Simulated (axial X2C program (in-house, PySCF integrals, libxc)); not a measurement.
# TiS: from the state search to constants, part 2 of 2

Computed with an in-house X2C program for linear molecules on PySCF integrals; all-electron X2C, Ti dyall-cv3z, S dyall-av3z.

## Step 9: PBE0, 2c

State followed: Ω = 1 (excess of +ω over −ω: ω = -1/2, ω = 3/2). The scan is laid around 2.074 Å, a first estimate of the minimum, and this SCF restarts from the orbitals of the search.

The SCF at the reference distance of 2.074 Å:

```text
two-component X2C + atomic mean field  PBE0
basis functions 178  fitting functions 970  grid points 5079
iter        total energy     max residual
   1      -1249.166676812     2.40e+00
   2      -1252.435910459     8.92e-02
   3      -1252.239923589     1.83e-01
   4      -1252.468654663     6.69e-02
   5      -1252.536120886     5.59e-03
   6      -1252.536497891     3.08e-03
   7      -1252.536679491     9.10e-04
   8      -1252.536699713     6.80e-04
   9      -1252.536711925     8.21e-05
  10      -1252.536712717     6.13e-05
  11      -1252.536712877     2.08e-05
  12      -1252.536712906     7.29e-06
  13      -1252.536712909     1.83e-06
  14      -1252.536712909     6.19e-07
converged
one-electron -1900.79765351  Coulomb 626.58320409  exact exchange -16.61916299  xc functional -51.26256604  nuclear repulsion 89.81213994  atomic mean-field constant -0.25267439
```

Along the bond, energies from the lowest point:

```tsv
R (Å)	E (eV)	μ (D)	HOMO (eV)	LUMO (eV)	iterations
1.804	1.2436	-4.10	-5.09	-2.05	14
1.887	0.5182	-4.57	-5.23	-2.14	14
1.950	0.2037	-4.94	-5.33	-2.21	15
2.012	0.0422	-5.32	-5.43	-2.28	15
2.074	0.0000	-5.69	-5.53	-2.35	14
2.147	0.0651	-6.13	-5.63	-2.42	15
2.219	0.2200	-6.55	-5.74	-2.52	16
2.312	0.5068	-7.05	-5.85	-2.71	16
2.427	0.9336	-7.57	-5.83	-2.91	18
2.592	1.6033	-8.09	-5.54	-3.14	21
```

Dipoles are positive if S is the positive end.

Outer spinors at the reference distance:

| ω | occupied | ε (eV) | atomic character | λ mixture |
| --- | --- | --- | --- | --- |
| 1/2 | yes | -17.55 | 68% S s, 11% Ti d, 10% Ti p | 100% σ |
| -1/2 | yes | -17.24 | 67% S s, 12% Ti d, 10% Ti p | 100% σ |
| -1/2 | yes | -7.62 | 59% S p, 30% Ti d, 4% Ti s | 100% σ |
| 1/2 | yes | -7.45 | 72% S p, 15% Ti d, 6% Ti s | 100% σ |
| -1/2 | yes | -6.92 | 68% S p, 20% Ti d, 5% Ti p | 100% π |
| 1/2 | yes | -6.88 | 59% S p, 29% Ti d, 5% Ti p | 100% π |
| 3/2 | yes | -6.87 | 68% S p, 20% Ti d, 5% Ti p | 100% π |
| -3/2 | yes | -6.80 | 60% S p, 28% Ti d, 5% Ti p | 100% π |
| 3/2 | yes | -6.11 | 98% Ti d | 100% δ |
| -1/2 | yes | -5.53 | 49% Ti s, 28% Ti d, 12% S p | 100% σ |
| 1/2 | no | -2.35 | 58% Ti s, 20% Ti p, 7% Ti d | 100% σ |
| -5/2 | no | -2.27 | 97% Ti d | 100% δ |
| 1/2 | no | -2.19 | 55% Ti d, 31% Ti p, 11% S p | 100% π |
| -1/2 | no | -2.19 | 43% Ti p, 27% Ti d, 15% S p | 100% σ |

PBE0 fields in the half plane through the axis: z from -2.4 to 4.2 Å across, distance from the axis 0.15 to 2.25 Å upwards; Ti lies at z = 0 and S at z = 2.074 Å; the ELF is damped to zero where the density is low.

log10 density (e/bohr³). Ten even steps from '0' (-4.32 ) to '9' (1.40 ):
```
00111222222222222211000
01122223333333332222110
11122333333333333332210
11223334444444444433221
11223344544445555443321
12233456665555665554322
12234567776556666654332
12234577976666897654432
```

ELF. Ten even steps from '0' (0.00 ) to '9' (0.90 ):
```
00124555532111111100000
01246666543333433221000
02355555433356665542100
12333333322467888765310
12211013311489999987420
12100026751389889998631
22100278984387111999742
22101693928483784599752
```

Re = 2.069 Å, ωe = 585 cm⁻¹, ωexe = 1.97 cm⁻¹, Be = 0.2054 cm⁻¹, De = 4.92 eV, μ = -5.66 D.

## Step 10: HF, 2c

The SCF at the reference distance of 2.074 Å:

```text
two-component X2C + atomic mean field  HF
basis functions 178  fitting functions 970  grid points 5079
iter        total energy     max residual
   1      -1251.131635847     1.34e-01
   2      -1251.158707422     2.82e-02
   3      -1251.161714876     1.58e-02
   4      -1251.168636302     6.19e-03
   5      -1251.169889659     3.60e-03
   6      -1251.170664559     3.52e-03
   7      -1251.171474333     3.27e-03
   8      -1251.172788249     2.36e-03
   9      -1251.173338060     1.06e-03
  10      -1251.173383006     5.79e-04
  11      -1251.173445783     3.45e-04
  12      -1251.173456392     2.59e-04
  13      -1251.173472050     1.84e-04
  14      -1251.173481830     9.50e-05
  15      -1251.173483352     5.23e-05
  16      -1251.173483546     4.69e-05
  17      -1251.173483634     4.08e-05
  18      -1251.173483727     3.36e-05
  19      -1251.173483853     1.84e-05
  20      -1251.173483912     9.75e-06
  21      -1251.173483920     7.51e-06
  22      -1251.173483922     5.83e-06
  23      -1251.173483923     3.54e-06
  24      -1251.173483923     3.21e-06
  25      -1251.173483923     1.26e-06
converged
one-electron -1899.64111390  Coulomb 625.50304654  exact exchange -66.59488210  xc functional 0.00000000  nuclear repulsion 89.81213994  atomic mean-field constant -0.25267439
```

No constants are quoted: the dipole of the solution doesn't run smoothly along the scan, a sign that its character may change, so the fit is set aside.

## Step 11: B97-3, 2c

The SCF at the reference distance of 2.074 Å:

```text
two-component X2C + atomic mean field  B97-3
basis functions 178  fitting functions 970  grid points 5079
iter        total energy     max residual
   1      -1252.711194365     8.02e-03
   2      -1252.712965063     3.75e-03
   3      -1252.712885082     5.73e-03
   4      -1252.713199621     3.34e-03
   5      -1252.713347678     1.13e-03
   6      -1252.713390199     1.73e-04
   7      -1252.713394449     8.75e-05
   8      -1252.713395266     5.10e-05
   9      -1252.713395634     1.50e-05
  10      -1252.713395694     7.92e-06
  11      -1252.713395700     5.03e-06
  12      -1252.713395702     3.83e-06
converged
one-electron -1900.71605578  Coulomb 626.50227284  exact exchange -17.90153813  xc functional -50.15754018  nuclear repulsion 89.81213994  atomic mean-field constant -0.25267439
```

Re = 2.085 Å, ωe = 569 cm⁻¹, ωexe = 1.92 cm⁻¹, Be = 0.2022 cm⁻¹, De = 4.63 eV, μ = -5.66 D.

## Step 12: Correlated methods, 2c

Correlated methods: 10 electrons correlated (frozen shells, counted by type: Ti 3 s, 2 p; S 2 s, 1 p), 280 virtual spinors in MP2, 90 natural virtuals in coupled cluster.

Output of the correlated part at 2.074 Å:

```text
correlated 10  virtual 280  natural virtual 90  E(MP2) -0.239588692  MP2 remainder -0.008805173
iter   CCSD correlation   residual
   1     -0.238219551   1.61e-01
   2     -0.247533666   9.65e-02
   3     -0.255336682   5.81e-02
   4     -0.258282532   3.40e-02
   5     -0.259766358   1.66e-02
   6     -0.260158629   8.21e-03
   7     -0.260335179   4.78e-03
   8     -0.260363151   2.20e-03
   9     -0.260352042   8.06e-04
  10     -0.260366293   3.31e-04
  11     -0.260363292   1.20e-04
  12     -0.260366726   6.06e-05
  13     -0.260365778   3.17e-05
  14     -0.260365740   1.62e-05
  15     -0.260365682   8.58e-06
  16     -0.260365754   4.55e-06
  17     -0.260365779   2.67e-06
  18     -0.260365810   1.79e-06
  19     -0.260365800   1.11e-06
(T) -0.019670386  T1 0.1019  D1 0.2154  max T2 0.070
```

MP2: No constants are quoted: the dipole of the HF reference doesn't run smoothly along the scan, a sign that its character may change, so the fit is set aside.

CCSD: No constants are quoted: the dipole of the HF reference doesn't run smoothly along the scan, a sign that its character may change, so the fit is set aside.

CCSD(T): No constants are quoted: the dipole of the HF reference doesn't run smoothly along the scan, a sign that its character may change, so the fit is set aside.

## Step 13: A higher determinant, 2c

State: Ω = 3 (excess of +ω over −ω: ω = 1/2, ω = 5/2).

Output at the reference distance:

```text
two-component X2C + atomic mean field  PBE0
basis functions 178  fitting functions 970  grid points 5079
iter        total energy     max residual
   1      -1249.165788908     2.40e+00
   2      -1252.434867262     8.94e-02
   3      -1252.237770062     1.83e-01
   4      -1252.467322380     6.71e-02
   5      -1252.535172020     5.53e-03
   6      -1252.535539937     3.09e-03
   7      -1252.535722311     9.12e-04
   8      -1252.535742390     6.80e-04
   9      -1252.535754515     8.20e-05
  10      -1252.535755308     6.13e-05
  11      -1252.535755468     2.08e-05
  12      -1252.535755496     7.27e-06
  13      -1252.535755499     1.84e-06
  14      -1252.535755499     6.22e-07
converged
one-electron -1900.78974290  Coulomb 626.57584548  exact exchange -16.61909216  xc functional -51.26223147  nuclear repulsion 89.81213994  atomic mean-field constant -0.25267439
```

```tsv
R (Å)	E above the lowest PBE0 point (eV)
1.804	1.268
1.887	0.544
1.950	0.229
2.012	0.068
2.074	0.026
2.147	0.091
2.219	0.246
2.312	0.533
2.427	0.959
```

Re = 2.069 Å, ωe = 585 cm⁻¹, ωexe = 1.98 cm⁻¹, Be = 0.2054 cm⁻¹, μ = -5.66 D. Te = 0.03 eV. As a difference of two determinants it need not be a gap between pure terms.

## Step 14: The 2c curves together

Energy (eV) of the followed determinant, 2c, from each level's lowest point:

```tsv
R (Å)	PBE0	HF (dipole not smooth)	MP2 (HF's dipole not smooth)	CCSD (HF's dipole not smooth)	CCSD(T) (HF's dipole not smooth)	B97-3
1.804	1.244	1.883	1.158	n/a	n/a	1.351
1.887	0.518	0.992	0.396	0.642	0.614	0.592
1.950	0.204	0.565	0.098	0.274	0.248	0.253
2.012	0.042	0.293	0.000	0.071	0.055	0.066
2.074	0.000	0.132	0.074	0.000	0.000	0.000
2.147	0.065	0.035	0.310	0.049	0.070	0.038
2.219	0.220	0.000	0.583	0.199	0.238	0.169
2.312	0.507	0.008	1.008	0.506	0.569	0.428
2.427	0.934	0.031	1.377	n/a	n/a	0.826
2.592	1.603	0.114	1.595	n/a	n/a	1.469
```

The whole job took 3.8 min on 1 thread of Arm Neoverse N1, shared host; peak memory 0.63 GiB.

## Step 15: Constants

The summary covers parts 1 to 2.

Lowest determinant that the search found at its distance, spin-free: M_S = 1, Λ = 2 (beyond closed shells: σα, δ+α).

Lowest determinant that the search found at its distance, 2c: Ω = 1 (excess of +ω over −ω: ω = -1/2, ω = 3/2).

```tsv
Hamiltonian	level	Re (Å)	ωe (cm⁻¹)	De (eV)	μ (D)
spin-free	PBE0	2.069	586	4.91	-5.66
spin-free	HF	2.233	333	2.11	-5.48
spin-free	CCSD	2.082	608	3.85	n/a
spin-free	CCSD(T)	2.071	626	4.20	n/a
spin-free	B97-3	2.085	569	4.63	-5.66
2c	PBE0	2.069	585	4.92	-5.66
2c	B97-3	2.085	569	4.63	-5.66
```

Dipoles are positive if S is the positive end. No constants: spin-free MP2 (the reference is strongly spin-contaminated); 2c HF (the dipole of the solution doesn't run smoothly along the scan, a sign that its character may change, so the fit is set aside); 2c MP2 (the dipole of the HF reference doesn't run smoothly along the scan, a sign that its character may change, so the fit is set aside); 2c CCSD (the dipole of the HF reference doesn't run smoothly along the scan, a sign that its character may change, so the fit is set aside); 2c CCSD(T) (the dipole of the HF reference doesn't run smoothly along the scan, a sign that its character may change, so the fit is set aside). Spin-free ⟨S²⟩ is off its pure value at HF 2.58.

Time per point (s) on 1 thread of Arm Neoverse N1, shared host (2c runs); the times are rough: PBE0 1.2, B97-3 1.2.

In words: At PBE0, going from spin-free to two-component changes Re by 0 mÅ, ωe by 0.0 %; the spin-free picture holds up (part of it comes from the scalar share of the two-electron terms). De moves by +0.01 eV; both De rest on single-determinant atoms, which can miss part of an open shell's spin–orbit lowering.

De refers to Ti + S, each in the lowest determinant found, which need not be this curve's own limit. The state is a single determinant with fixed occupations, the lowest that a limited PBE0 search found. De is counted from the lowest determinant-based energies of the atoms at the same level, without counterpoise correction. Density functionals use the spin component along the axis (collinear). Coupled cluster ran in a truncated set of natural virtual spinors; the MP2 energy of the rest was added. With several unpaired electrons one determinant need not be a pure state. The spin-free determinant is spin-contaminated at some levels. T1 at Re is 0.073 (Lee–Taylor), above the customary mark of 0.02.
